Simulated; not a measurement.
# ClFInO: atomisation energy, by script

Wanted for ClFInO: an atomisation energy. SMILES: [O][In]([F])[Cl].

Computed with an electronic-structure code, driven from Python. Level of theory: B3LYP+D4/def2-SVPD.

## (1) The structure

Bond lengths: O1–In2 2.300 Å, In2–F3 1.851 Å, In2–Cl4 2.215 Å. Angles: O1–In2–F3 99.6°, O1–In2–Cl4 126.3°, F3–In2–Cl4 129.4°.

No structure file is read: the coordinates are typed or built in the script.

## (2) The script

File tae_clfino.py:

```python
'''Atomisation energy of ClFInO at the given geometry.'''

from collections import Counter

import dft as az


def energy_of(molecule, charge=0, unpaired=0):
    calc = molecule.calculation().basis(gaussian='def2-SVPD').functional('b3lyp', dispersion='d4')
    if charge:
        calc = calc.charge(charge)
    if unpaired:
        calc = calc.spin('collinear', total=unpaired)
    report = calc.run().report
    if report['published_state_doubts']:
        print('  doubts:', report['published_state_doubts'])
    return report['free_energy_ev']


def main() -> None:
    mol = (
        az.Crystal.molecule()
        .atom('O', [1.5593, -0.0707, 1.4696])
        .atom('In', [-0.2303, -0.0022, 0.0268])
        .atom('F', [-0.2748, -1.7782, -0.4936])
        .atom('Cl', [-0.9987, 1.7908, -1.0231])
    )

    # Hund ground states
    unpaired = {'O': 2, 'In': 1, 'F': 1, 'Cl': 1}
    counts = Counter(site.symbol for site in mol.cartesian_sites)
    atom_energy = {s: energy_of(az.Crystal.molecule().atom(s, (0, 0, 0)), 0, unpaired[s]) for s in counts}
    whole = energy_of(mol, 0, 1)
    for s, e in atom_energy.items():
        print(f'{s:2s} x{counts[s]}  {e:14.5f} eV')
    print(f'ClFInO: {whole:.5f} eV')
    split = sum(counts[s] * e for s, e in atom_energy.items()) - whole
    print(f'atomisation energy (no zero-point term): {split:.3f} eV, {split / sum(counts.values()):.3f} eV an atom')


if __name__ == '__main__':
    main()
```

## (3) What the engine is handed

The engine receives this input (first run):

```yaml
crystal:
  periodic: [false, false, false]
  atoms:
    - { symbol: O, position_ang: [0.0, 0.0, 0.0] }
basis:
  gaussian:
    orbitals: def2-SVPD
hamiltonian:
  xc: b3lyp
  dispersion: d4
magnetization:
  spin_polarized: true
  initial_magnetization: 2.0
```

## (4) The run

Command:

```console
python tae_clfino.py
```

Standard output:

```text
O  x1     -2041.10532 eV
In x1     -5175.11224 eV
F  x1     -2711.69859 eV
Cl x1    -12517.67045 eV
ClFInO: -22454.51282 eV
atomisation energy (no zero-point term): 8.926 eV, 2.232 eV an atom
```

It took 27 s on 1 thread of Arm Neoverse V1, shared host; peak memory 0.42 GiB.

## (5) What changed from run to run

The engine's inputs for some of the other runs:

Run 2, against run 1:

```diff
@@ -4 +4 @@
-    - { symbol: O, position_ang: [0.0, 0.0, 0.0] }
+    - { symbol: In, position_ang: [0.0, 0.0, 0.0] }
@@ -13 +13 @@
-  initial_magnetization: 2.0
+  initial_magnetization: 1.0
```

Run 3, against run 1:

```diff
@@ -4 +4 @@
-    - { symbol: O, position_ang: [0.0, 0.0, 0.0] }
+    - { symbol: F, position_ang: [0.0, 0.0, 0.0] }
@@ -13 +13 @@
-  initial_magnetization: 2.0
+  initial_magnetization: 1.0
```

Run 5, against run 1:

```diff
@@ -4 +4,4 @@
-    - { symbol: O, position_ang: [0.0, 0.0, 0.0] }
+    - { symbol: O, position_ang: [1.5593, -0.0707, 1.4696] }
+    - { symbol: In, position_ang: [-0.2303, -0.0022, 0.0268] }
+    - { symbol: F, position_ang: [-0.2748, -1.7782, -0.4936] }
+    - { symbol: Cl, position_ang: [-0.9987, 1.7908, -1.0231] }
@@ -13 +16 @@
-  initial_magnetization: 2.0
+  initial_magnetization: 1.0
```

## (6) Run by run

From the records of these 5 runs:

| run | system | unpaired or total moment | energy (eV) | <S²> | SCF cycles | CPU time (s) |
| --- | --- | --- | --- | --- | --- | --- |
| 1 | O | 2 | -2041.1053 | 2.00 | 11 | 0.16 |
| 2 | In | 1 | -5175.1122 | 0.75 | 26 | 0.96 |
| 3 | F | 1 | -2711.6986 | 0.75 | 11 | 0.16 |
| 4 | Cl | 1 | -12517.6705 | 0.75 | 13 | 0.37 |
| 5 | ClFInO | 1 | -22454.5128 | 0.77 | 56 | 25 |

Totals carry meaning only in balanced differences at one level of theory.

## (7) Summary of results

```
                         quantity     value
atomisation energy, no zero point  8.926 eV
                    runs compared         5
```

**Reading.** Zero-point motion and spin-orbit terms of the atoms are left out, and both would lower it. 8.926 eV from the electronic energies, without the zero-point term. The geometry is a force-field or estimated start, not a minimum of this method, and the basis set is short of its limit. All parts are taken at fixed geometry, without zero-point energy. def2 sets replace the cores of elements past krypton by effective core potentials. The species is open-shell (spin multiplicity 2). b3lyp holds the VWN-RPA fit, as in Gaussian; the form of ORCA and Turbomole is b3lyp5. The spin-orbit lowering of heavy atoms is left out.
